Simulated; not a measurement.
# Sn2Te3: one candidate structure, part 2 of 2

Aim: relax Sn2Te3 from this start, A-type sesquioxide type (P-3m1, No. 164), and see where it ends.

DFT PBE, scalar-relativistic, plane waves, PAW. The steps go on from the part before.

## 4. Relaxing cell and atoms

input.yaml

```yaml
crystal:
  lattice:
    - [4.3461334445, 0.0, 0.0]
    - [-2.1730667223, 3.7638619712, 0.0]
    - [0.0, 0.0, 10.0057087563]
  atoms:
    - { symbol: Sn, position: [0.3333333333, 0.6666666667, 0.1945077799] }
    - { symbol: Sn, position: [0.6666666667, 0.3333333333, 0.8054922201] }
    - { symbol: Te, position: [0.0, 0.0, 0.0] }
    - { symbol: Te, position: [0.3333333333, 0.6666666667, 0.6401181938] }
    - { symbol: Te, position: [0.6666666667, 0.3333333333, 0.3598818062] }
basis:
  ecutwfc: 420
kpoints:
  mp_grid: { grid: [12, 12, 4] }
hamiltonian:
  xc: pbe
scf:
  occupations: { method: gaussian, width: 0.1 }
output:
  forces: true
  stress: true
  eigenvalues: true
relax:
  adjacent_minimum: "off"
  f_tol: 0.01
  max_steps: 80
  cell: { stress_tol: 0.05 }
```

Launch:

```console
$ dft run input.yaml --threads 1 --pin off --max-ram 2560MiB --backend cpu --events-out ev --progress --plain --runs-dir out
```

The program printed:

```text
Warning: RAYON_NUM_THREADS=1 ignored (pool sized by the plan → 1); use --threads N
Engine: dft, x86_64-unknown-linux-gnu
Pseudopotentials: kind: paw
Pseudopotential: Sn, paw, valence charge 14, recommended cutoff 420 eV (normal), Sn.paw
Pseudopotential: Te, paw, valence charge 16, recommended cutoff 420 eV (normal), Te.paw
Functional definition: PBE
  parameter kappa = 0.804
  parameter beta = 0.06672455060314922
  exchange = pbe_x(kappa = kappa, mu = beta*pi^2/3)
  correlation = pbe_c(beta = beta)
Crystal: 5 atoms, lattice volume = 163.676 Å³
Basis set: ecut = 420 eV, 3231 PW (Γ), exchange–correlation on 60×60×144 points (8 copies of the dense FFT grid, shifted against one another)
Bands: 46, of which v1, the nominal top of the filled ones, is band 38 counted from 1 (37 counted from 0)
Symmetry: 12 space group operations
Space group: P-3m1 (ITA 164), of the structure as read, at distance tolerance 5.5e-5 Å
k-points: 69 of 576
Non-local potential: Sn, projectors of the file, l = 0: 2, l = 1: 2, l = 2: 2, l = 3: 2
Non-local potential: Te, projectors of the file, l = 0: 2, l = 1: 2, l = 2: 2, l = 3: 2
PAW form: soft (Blöchl's): semilocal exchange-correlation on the pseudo side does not see the compensation charge
PAW one-centre angular grid: Sn, 590 points (default); XC on 64 Gauss nodes
PAW one-centre angular grid: Te, 590 points (default); XC on 64 Gauss nodes
Initial density: superposition of atomic densities (neutral atoms: chi_scale 0, normalization atom), corrected by the library's trained network
Initial wavefunctions: pseudopotential atomic-orbital guess
Functional: x = pbe(κ = 0.804, μ = 0.2195149727645171), c = pbe(β = 0.06672455060314922)
SCF iter   1: F=—  HF=-32989.321524 eV  |F-HF|=—  |Δ(HF+E_count)|=         —  Δρ=2.06e-3  dr2=4.80e-2  ethr=1.77e-3  ⟨swp⟩=8.5  Hψ=13448  notcnv=0  defer=6
preconditioner: auto → LDOS  [metal: Δε(μ)=0.006 eV  Ē_g=8.142 eV  σ=0.100 eV  W_gap=0.03  n_scr=36 (ndim 8)  ℏωp=14.8 eV  f_vac=0.025  D(μ)=1.81/eV (n_scr^D=4)  β→1.0]
SCF iter   2: F=—  HF=-32989.313846 eV  |F-HF|=—  |Δ(HF+E_count)|=   7.68e-3  Δρ=8.25e-4  dr2=3.77e-3  ethr=6.32e-5  ⟨swp⟩=2.4  Hψ=5136  notcnv=0  defer=15
SCF iter   3: F=—  HF=-32989.313264 eV  |F-HF|=—  |Δ(HF+E_count)|=   5.82e-4  Δρ=3.60e-4  dr2=6.21e-4  ethr=4.96e-6  ⟨swp⟩=2.0  Hψ=5069  notcnv=0  defer=15
SCF iter   4: F=—  HF=-32989.313147 eV  |F-HF|=—  |Δ(HF+E_count)|=   1.17e-4  Δρ=8.47e-5  dr2=1.12e-5  ethr=8.17e-7  ⟨swp⟩=2.0  Hψ=5333  notcnv=0  defer=15
SCF iter   5: F=—  HF=-32989.313139 eV  |F-HF|=—  |Δ(HF+E_count)|=   8.35e-6  Δρ=1.62e-5  dr2=4.11e-7  ethr=1.48e-8  ⟨swp⟩=2.0  Hψ=5700  notcnv=0  defer=15
SCF iter   6: F=-32989.313139 eV  HF=-32989.313139 eV  |F-HF|=4.90e-9  |Δ(HF+E_count)|=   2.59e-7  Δρ=5.24e-6  dr2=3.70e-8  ethr=1.32e-10  ⟨swp⟩=11.4  Hψ=15117  notcnv=0
SCF 1 converged in 6 iterations: F = -32989.313139 eV  dr2 = 3.70e-8
relax step   1: F+E_penalty+E_count = -32989.31313879 eV  Δ(F+E_penalty+E_count) = +0.000e0 eV  max|allowed force component| = 2.625e-2 eV/Å  Δτ_max = 0.0000 Å  P = +0.044 GPa  Ω = 163.676 Å³  (6 SCF iters, dr2 threshold 1.00e-7 eV, accepted)
Crystal: 5 atoms, lattice volume = 163.653 Å³
Basis set: ecut = 420 eV, 3207 PW (Γ), exchange–correlation on 60×60×144 points (8 copies of the dense FFT grid, shifted against one another)
Initial density: handed on by an earlier stage of this run
Initial wavefunctions: those handed on with the density
iter 1 solved again at ethr=1.22e-6 eV; its pass at ethr=3.10e-3 eV (dr2=9.30e-4 eV) is discarded
SCF iter   1: F=—  HF=-32989.317712 eV  |F-HF|=—  |Δ(HF+E_count)|=         —  Δρ=5.02e-4  dr2=8.94e-4  ethr=1.22e-6  ⟨swp⟩=2.0  Hψ=17530  notcnv=0
preconditioner: auto → LDOS  [metal: Δε(μ)=0.077 eV  Ē_g=8.140 eV  σ=0.100 eV  W_gap=0.41  n_scr=36 (ndim 8)  ℏωp=14.8 eV  f_vac=0.025  D(μ)=1.80/eV (n_scr^D=4)  β→1.0]
SCF iter   2: F=—  HF=-32989.317525 eV  |F-HF|=—  |Δ(HF+E_count)|=   1.87e-4  Δρ=1.61e-4  dr2=4.49e-5  ethr=1.18e-6  ⟨swp⟩=2.0  Hψ=4072  notcnv=0
SCF iter   3: F=—  HF=-32989.317503 eV  |F-HF|=—  |Δ(HF+E_count)|=   2.21e-5  Δρ=6.00e-5  dr2=1.09e-5  ethr=5.91e-8  ⟨swp⟩=2.0  Hψ=5455  notcnv=0
SCF iter   4: F=—  HF=-32989.317500 eV  |F-HF|=—  |Δ(HF+E_count)|=   3.02e-6  Δρ=1.76e-5  dr2=8.61e-7  ethr=1.43e-8  ⟨swp⟩=2.0  Hψ=5456  notcnv=0
SCF iter   5: F=-32989.317500 eV  HF=-32989.317500 eV  |F-HF|=5.92e-9  |Δ(HF+E_count)|=   1.28e-7  Δρ=3.69e-6  dr2=2.76e-8  ethr=6.58e-10  ⟨swp⟩=6.7  Hψ=13153  notcnv=0
SCF 2 converged in 5 iterations: F = -32989.317500 eV  dr2 = 2.76e-8
relax step   2: F+E_penalty+E_count = -32989.31749990 eV  Δ(F+E_penalty+E_count) = -4.361e-3 eV  max|allowed force component| = 4.598e-2 eV/Å  Δτ_max = 0.0058 Å  P = -0.044 GPa  Ω = 163.653 Å³  energy of the carried Pulay correction = +4.141e-6 eV  (5 SCF iters, dr2 threshold 5.00e-7 eV, accepted)
Crystal: 5 atoms, lattice volume = 163.910 Å³
iter 1 solved again at ethr=2.10e-7 eV; its pass at ethr=3.10e-3 eV (dr2=1.59e-4 eV) is discarded
SCF iter   1: F=—  HF=-32989.318254 eV  |F-HF|=—  |Δ(HF+E_count)|=         —  Δρ=2.43e-4  dr2=1.31e-4  ethr=2.10e-7  ⟨swp⟩=3.0  Hψ=16073  notcnv=0
preconditioner: auto → LDOS  [metal: Δε(μ)=0.097 eV  Ē_g=8.142 eV  σ=0.100 eV  W_gap=0.50  n_scr=36 (ndim 8)  ℏωp=14.8 eV  f_vac=0.025  D(μ)=1.84/eV (n_scr^D=4)  β→1.0]
SCF iter   2: F=—  HF=-32989.318232 eV  |F-HF|=—  |Δ(HF+E_count)|=   2.23e-5  Δρ=1.19e-4  dr2=3.44e-5  ethr=1.72e-7  ⟨swp⟩=2.0  Hψ=5456  notcnv=0
SCF iter   3: F=—  HF=-32989.318223 eV  |F-HF|=—  |Δ(HF+E_count)|=   8.68e-6  Δρ=5.03e-5  dr2=7.91e-6  ethr=4.53e-8  ⟨swp⟩=2.0  Hψ=5459  notcnv=0
SCF iter   4: F=—  HF=-32989.318221 eV  |F-HF|=—  |Δ(HF+E_count)|=   2.35e-6  Δρ=9.98e-6  dr2=2.72e-7  ethr=1.04e-8  ⟨swp⟩=2.0  Hψ=5449  notcnv=0
SCF iter   5: F=-32989.318221 eV  HF=-32989.318221 eV  |F-HF|=3.46e-9  |Δ(HF+E_count)|=   6.04e-8  Δρ=1.80e-6  dr2=7.51e-9  ethr=1.74e-10  ⟨swp⟩=7.0  Hψ=13127  notcnv=0
SCF 3 converged in 5 iterations: F = -32989.318221 eV  dr2 = 7.51e-9
relax step   3: F+E_penalty+E_count = -32989.31822084 eV  Δ(F+E_penalty+E_count) = -7.209e-4 eV  max|allowed force component| = 1.203e-2 eV/Å  Δτ_max = 0.0106 Å  P = -0.022 GPa  Ω = 163.910 Å³  energy of the carried Pulay correction = -4.162e-5 eV  (5 SCF iters, dr2 threshold 1.32e-7 eV, accepted)
Crystal: 5 atoms, lattice volume = 164.003 Å³
Basis set: ecut = 420 eV, 3195 PW (Γ), exchange–correlation on 60×60×144 points (8 copies of the dense FFT grid, shifted against one another)
iter 1 solved again at ethr=4.15e-8 eV; its pass at ethr=3.10e-3 eV (dr2=3.15e-5 eV) is discarded
SCF iter   1: F=—  HF=-32989.318272 eV  |F-HF|=—  |Δ(HF+E_count)|=         —  Δρ=1.61e-4  dr2=2.74e-5  ethr=4.15e-8  ⟨swp⟩=3.0  Hψ=15327  notcnv=0
preconditioner: auto → LDOS  [insulator: Δε(μ)=0.100 eV  Ē_g=8.145 eV  σ=0.100 eV  W_gap=0.51  n_scr=36 (ndim 8)  ℏωp=14.8 eV  f_vac=0.025  D(μ)=1.87/eV (n_scr^D=4)  ε∞_Penn≈4.3  β→1.0]
SCF iter   2: F=—  HF=-32989.318264 eV  |F-HF|=—  |Δ(HF+E_count)|=   8.40e-6  Δρ=7.55e-5  dr2=1.45e-5  ethr=3.60e-8  ⟨swp⟩=2.0  Hψ=5456  notcnv=0
SCF iter   3: F=—  HF=-32989.318258 eV  |F-HF|=—  |Δ(HF+E_count)|=   5.66e-6  Δρ=2.50e-5  dr2=1.74e-6  ethr=1.91e-8  ⟨swp⟩=2.0  Hψ=5456  notcnv=0
SCF iter   4: F=—  HF=-32989.318258 eV  |F-HF|=—  |Δ(HF+E_count)|=   6.09e-7  Δρ=4.19e-6  dr2=3.54e-8  ethr=2.29e-9  ⟨swp⟩=2.0  Hψ=5452  notcnv=0
SCF iter   5: F=-32989.318258 eV  HF=-32989.318258 eV  |F-HF|=1.24e-9  |Δ(HF+E_count)|=  7.64e-10  Δρ=1.04e-6  dr2=2.39e-9  ethr=1.19e-11  ⟨swp⟩=6.3  Hψ=13275  notcnv=0
SCF 4 converged in 5 iterations: F = -32989.318258 eV  dr2 = 2.39e-9
relax step   4: F+E_penalty+E_count = -32989.31825782 eV  Δ(F+E_penalty+E_count) = -3.698e-5 eV  max|allowed force component| = 3.540e-3 eV/Å  Δτ_max = 0.0065 Å  P = -0.001 GPa  Ω = 164.003 Å³  energy of the carried Pulay correction = -5.832e-5 eV  (5 SCF iters, dr2 threshold 9.05e-9 eV, accepted)
Initial wavefunctions: pseudopotential atomic-orbital guess (no wavefunctions were taken with the density)
iter 1 solved again at ethr=3.83e-7 eV; its pass at ethr=3.10e-3 eV (dr2=2.91e-4 eV) is discarded
SCF iter   1: F=—  HF=-32989.318110 eV  |F-HF|=—  |Δ(HF+E_count)|=         —  Δρ=8.52e-5  dr2=2.91e-7  ethr=3.83e-7  ⟨swp⟩=3.3  Hψ=21468  notcnv=0
eigensolver tolerance schedule: the retry pair's looser diagonalisation over-reported the residual by 998.08 of it (diagonalisation noise at 0.14 of the residual, at the tolerance the schedule requests for it); recorded, not acted on — ethr = c·dr2/N_el stays at c = 1.0e-1
SCF iter   2: F=—  HF=-32989.318332 eV  |F-HF|=—  |Δ(HF+E_count)|=   2.22e-4  Δρ=2.12e-6  dr2=7.55e-9  ethr=3.83e-10  ⟨swp⟩=2.9  Hψ=6047  notcnv=0
SCF iter   3: F=—  HF=-32989.318332 eV  |F-HF|=—  |Δ(HF+E_count)|=  2.18e-10  Δρ=1.42e-6  dr2=5.66e-9  ethr=9.93e-12  ⟨swp⟩=2.1  Hψ=5831  notcnv=0
SCF iter   4: F=—  HF=-32989.318332 eV  |F-HF|=—  |Δ(HF+E_count)|=   1.61e-9  Δρ=2.01e-7  dr2=7.17e-11  ethr=7.44e-12  ⟨swp⟩=2.0  Hψ=5455  notcnv=0
SCF iter   5: F=-32989.318332 eV  HF=-32989.318332 eV  |F-HF|=1.46e-11  |Δ(HF+E_count)|=  2.18e-11  Δρ=9.05e-8  dr2=1.98e-11  ethr=1.00e-12  ⟨swp⟩=7.0  Hψ=13202  notcnv=0
SCF 5 converged in 5 iterations: F = -32989.318332 eV  dr2 = 1.98e-11
relax step   5: F+E_penalty+E_count = -32989.31833171 eV  Δ(F+E_penalty+E_count) = -7.389e-5 eV  max|allowed force component| = 3.521e-3 eV/Å  Δτ_max = 0.0000 Å  P = -0.001 GPa  Ω = 164.003 Å³  stress off target by 3.68e-3 GPa  SCF on the basis re-selected at this cell (its energy is not comparable with the rows above)  (5 SCF iters)
basis re-selected at this cell: Δ(F+E_penalty+E_count) = -7.389e-5 eV, ΔP = -0.000 GPa vs the last step (what re-selecting the basis moved, of the pressure what is left beyond the Pulay correction that the steps carried, after the strain that the cell walked since its last selection, with what the two solves' SCF thresholds leave and, on support functions, any second-order correction that the steps lacked; it is no measure of the basis error at this ecutwfc). This SCF's stress stands 3.68e-3 GPa from its target on what of the cell is left free (relax.cell.stress_tol is 5.00e-2 GPa) and its largest allowed force component is 3.52e-3 eV/Å (relax.f_tol is 1.00e-2 eV/Å): within both
SCF converged after 5 iterations
Free energy (F): -32989.318332 eV
Harris-Foulkes:  -32989.318332 eV  (|F-HF|=1.46e-11)
Internal energy: -32989.308998 eV  (E = F + TS)
E sigma→0 (E₀):  -32989.313665 eV
Entropy (-TS):   -0.009334 eV (-1.867 meV/atom)
Fermi energy:    8.553751 eV
--- Per-component energies (eV) ---
  E_band       = -1008.324901
  E_kinetic    = 911.483239
  E_local      = -5896.172533  (includes V_loc(G=0)·N_el)
  E_nonlocal   = -995.321448
  E_hartree    = 3661.812828
  E_xc         = -1136.682395
  E_vxc        = -502.561596  (∫ρ·V_xc dr)
  E_paw        = -22259.037672  (= ΣΔE_a)
  E_vpaw       = -1849.377575  (= ΣTr[D̂ρ^β])
  E_aug_tail   = -0.000568  (compensation charges beyond the density's cutoff)
  E_ewald      = -7275.390447
  E_smearing   = -0.009334  (= −TS)
  E_closure    = 0.000000  (closes the sum)
  Σ components = -32989.318332   (vs F -32989.318332, Δ=0.00e0)
--- Forces (eV/Å), atoms counted from 1 ---
  atom   1  Sn    -0.00000000    -0.00000000     0.00352099
  atom   2  Sn     0.00000000     0.00000000    -0.00352099
  atom   3  Te     0.00000000     0.00000000     0.00000000
  atom   4  Te    -0.00000000    -0.00000000    -0.00043136
  atom   5  Te     0.00000000     0.00000000     0.00043136
  max |Σ_I F_I| component: 5.78e-18 eV/Å
--- Stress (GPa, compression-positive) ---
       -0.003676      -0.000000      -0.000000
       -0.000000      -0.003676      -0.000000
       -0.000000      -0.000000       0.003332
  P = ⅓ Tr σ = -0.0013 GPa (-0.013 kbar)
--- Band table (eV; the first three rows and the last of 69) ---
  k-point 0: bands = ["-28.0924", "-28.0924", "-28.0905", "-28.0905", "-28.0895", "-28.0659", "-28.0659", "-28.0649", "-28.0649", "-28.0628", "-28.0628", "-28.0604", "-28.0600", "-28.0585", "-28.0585", "-12.9769", "-12.9769", "-12.9748", "-12.9748", "-12.9662", "-12.9650", "-12.9616", "-12.9616", "-12.9599", "-12.9599", "-3.7776", "-2.8763", "-2.6957", "1.8876", "2.9499", "7.3275", "7.3275", "7.3309", "7.3309", "7.3733", "7.3902", "7.8633", "7.8633", "9.7819", "9.9821", "10.5509", "10.5509", "11.3798", "11.5806", "11.5806", "14.1753"]
  k-point 1: bands = ["-28.0924", "-28.0924", "-28.0905", "-28.0905", "-28.0895", "-28.0659", "-28.0659", "-28.0649", "-28.0649", "-28.0628", "-28.0628", "-28.0604", "-28.0600", "-28.0585", "-28.0585", "-12.9769", "-12.9769", "-12.9748", "-12.9748", "-12.9662", "-12.9650", "-12.9616", "-12.9616", "-12.9599", "-12.9599", "-3.7178", "-3.1638", "-2.4286", "1.5965", "3.3408", "6.6169", "7.2381", "7.2381", "7.4677", "7.4677", "7.8078", "7.8078", "8.1477", "9.4488", "10.1641", "10.5417", "10.5417", "11.4701", "11.6299", "11.6299", "13.7935"]
  k-point 2: bands = ["-28.0924", "-28.0924", "-28.0905", "-28.0905", "-28.0895", "-28.0660", "-28.0660", "-28.0649", "-28.0649", "-28.0628", "-28.0628", "-28.0604", "-28.0600", "-28.0585", "-28.0585", "-12.9770", "-12.9770", "-12.9748", "-12.9748", "-12.9662", "-12.9650", "-12.9616", "-12.9616", "-12.9599", "-12.9599", "-3.6095", "-3.3794", "-2.2796", "1.3858", "3.6802", "6.2276", "7.2068", "7.2068", "7.5852", "7.5852", "7.7135", "7.7135", "8.6650", "9.0531", "10.2518", "10.5330", "10.5330", "11.5759", "11.6804", "11.6804", "13.4670"]
  k-point 68: bands = ["-28.0917", "-28.0917", "-28.0907", "-28.0907", "-28.0887", "-28.0653", "-28.0649", "-28.0649", "-28.0642", "-28.0629", "-28.0617", "-28.0617", "-28.0585", "-28.0584", "-28.0584", "-12.9833", "-12.9833", "-12.9821", "-12.9757", "-12.9594", "-12.9594", "-12.9584", "-12.9575", "-12.9567", "-12.9567", "-2.1516", "-2.0152", "-2.0152", "1.2442", "1.2442", "4.1797", "4.8935", "4.8935", "5.5769", "5.6590", "5.6590", "6.5686", "9.0118", "9.0118", "11.3385", "11.3385", "11.5297", "12.2208", "13.8017", "13.8017", "15.1032"]
--- Relaxed structure (4 steps of the walk, 4 accepted, 1 SCFs on fresh bases) ---
  F+E_penalty+E_count = -32989.31833171 eV   max|allowed force component| = 3.521e-3 eV/Å   (the final SCF, on the basis selected at the relaxed cell)
  cell:  # Å, volume = 164.0034 Å³
    - [4.314973992880816, 2.8660596592160005e-11, -1.3031017983236576e-18]
    - [-2.1574869964652286, 3.73687709448963, 9.992013440972638e-30]
    - [-3.0000130553383283e-18, -1.7320583450719863e-18, 10.171050302880065]
  atoms:
    - { symbol: Sn, position: [0.33333333333333326, 0.6666666666666666, 0.1936618498403749] }
    - { symbol: Sn, position: [0.6666666666666665, 0.3333333333333333, 0.806338150159625] }
    - { symbol: Te, position: [-4.791177836377799e-36, 1.599030762105455e-35, -8.668668648208227e-21] }
    - { symbol: Te, position: [0.33333333333333326, 0.6666666666666666, 0.6414675583829411] }
    - { symbol: Te, position: [0.6666666666666665, 0.3333333333333333, 0.35853244161705883] }
```

Run time: 71 s. Hardware: 1 thread of Intel Xeon 6975P-C (Granite Rapids), shared host; peak memory 0.71 GiB.

Relaxation path:

```
step  energy from step 1 (eV/cell)  largest force component (eV/Å)  pressure (GPa)  volume (Å³)
   1                        0.0000                          0.0262            0.04       163.68
   2                       -0.0044                          0.0460           -0.04       163.65
   3                       -0.0051                          0.0120           -0.02       163.91
   4                       -0.0051                          0.0035            0.00       164.00
   5                       -0.0052                          0.0035            0.00       164.00
```

Step 1 is the start. Step 5 repeats the geometry before it on a plane-wave basis chosen anew for that cell, so its energy need not be comparable with the rows above.

|  | before | after | change |
| --- | --- | --- | --- |
| a (Å) | 4.346 | 4.315 | -0.7 % |
| b (Å) | 4.346 | 4.315 | -0.7 % |
| c (Å) | 10.006 | 10.171 | +1.7 % |
| volume (Å³/atom) | 32.74 | 32.80 | +0.2 % |
| shortest distance (Å) | 3.006 | 3.003 | -0.1 % |
| space group (0.01 Å) | P-3m1 | P-3m1 | same |

The run keeps the 12 symmetry operations of the start, so it could not have lowered the symmetry.

## 5. Variant: mp_grid.grid [15, 15, 5], mixing.algorithm msr1, mixing.beta 0.05

input.yaml

```yaml
crystal:
  lattice:
    - [4.3149739929, 0.0, 0.0]
    - [-2.1574869965, 3.7368770945, 0.0]
    - [0.0, 0.0, 10.1710503029]
  atoms:
    - { symbol: Sn, position: [0.3333333333, 0.6666666667, 0.1936618498] }
    - { symbol: Sn, position: [0.6666666667, 0.3333333333, 0.8063381502] }
    - { symbol: Te, position: [0.0, 0.0, 0.0] }
    - { symbol: Te, position: [0.3333333333, 0.6666666667, 0.6414675584] }
    - { symbol: Te, position: [0.6666666667, 0.3333333333, 0.3585324416] }
basis:
  ecutwfc: 420
kpoints:
  mp_grid: { grid: [15, 15, 5] }
hamiltonian:
  xc: pbe
scf:
  occupations: { method: gaussian, width: 0.1 }
  mixing: { algorithm: msr1, beta: 0.05 }
output:
  forces: true
  eigenvalues: true
  stress: true
```

Launch:

```console
$ dft run input.yaml --threads 1 --pin off --max-ram 2560MiB --backend cpu --events-out ev --progress --plain --runs-dir out
```

The program printed, shortened:

```text
Warning: RAYON_NUM_THREADS=1 ignored (pool sized by the plan → 1); use --threads N
[...]
[... 4 set-up lines as earlier in the session ...]
[...]
Crystal: 5 atoms, lattice volume = 164.003 Å³
Basis set: ecut = 420 eV, 3195 PW (Γ), exchange–correlation on 60×60×144 points (8 copies of the dense FFT grid, shifted against one another)
Bands: 46, of which v1, the nominal top of the filled ones, is band 38 counted from 1 (37 counted from 0)
[... 2 set-up lines as earlier in the session ...]
k-points: 119 of 1125
[...]
SCF iter   1: F=—  HF=-32989.324667 eV  |F-HF|=—  |Δ(HF+E_count)|=         —  Δρ=1.88e-3  dr2=3.69e-2  ethr=1.77e-3  ⟨swp⟩=8.7  Hψ=23391  notcnv=0  defer=9
[...]
SCF iter   9: F=-32989.317954 eV  HF=-32989.317954 eV  |F-HF|=2.33e-8  |Δ(HF+E_count)|=   1.97e-7  Δρ=3.36e-6  dr2=2.74e-8  ethr=1.32e-10  ⟨swp⟩=11.7  Hψ=26506  notcnv=0
[...]
SCF converged after 9 iterations
Free energy (F): -32989.317954 eV
[...]
E sigma→0 (E₀):  -32989.312372 eV
Entropy (-TS):   -0.011165 eV (-2.233 meV/atom)
Fermi energy:    8.558499 eV
[...]
--- Forces (eV/Å), atoms counted from 1 ---
  atom   1  Sn     0.00000000    -0.00000000     0.01712023
  atom   2  Sn    -0.00000000     0.00000000    -0.01712023
  atom   3  Te    -0.00000000     0.00000000     0.00000000
  atom   4  Te     0.00000000    -0.00000000    -0.00259583
  atom   5  Te     0.00000000     0.00000000     0.00259583
[...]
--- Stress (GPa, compression-positive) ---
       -0.011677       0.000000       0.000000
        0.000000      -0.011677      -0.000000
        0.000000      -0.000000       0.109933
  P = ⅓ Tr σ = 0.0289 GPa (0.289 kbar)
--- Band table (eV; the first three rows and the last of 119) ---
[...]
```

Wall time 25 s (1 thread of Intel Xeon 6975P-C (Granite Rapids), shared host); peak memory 0.86 GiB.

```
    run     ending  energy change  pressure (GPa)  gap (eV)  force (eV/Å)  cycles  time
 step 4  converged              0             0.0      0.00          0.00       -  71 s
variant  converged  +0.1 meV/atom             0.0      0.00          0.02       9  25 s
```

Changing the k-point mesh and mixing hardly moves the energy: +0.1 meV/atom.

## 6. Results

The summary covers parts 1 to 2. Changes of volume or cell count from the first structure of part 1.

Formation energies count from the elements, computed with the same settings in runs not shown here.

| quantity | value |
| --- | --- |
| cell | a = 4.315 Å, b = 4.315 Å, c = 10.171 Å, α = 90.00°, β = 90.00°, γ = 120.00° |
| space group | P-3m1 (No. 164) |
| volume | 32.80 Å³/atom |
| gap on the mesh | none (metal) |
| formation energy from the elements | -0.203 eV/atom |

What this shows: The space group stayed P-3m1, and from the first guess the volume went from 29.36 to 32.80 Å³/atom. With -0.20 eV/atom it lies under the elements, which doesn't yet make it stable against other compounds of them. The runs treat Te without spin-orbit coupling. Layers here are held mostly by dispersion, which this level lacks, so their spacing and the stiffness across them are unreliable there.
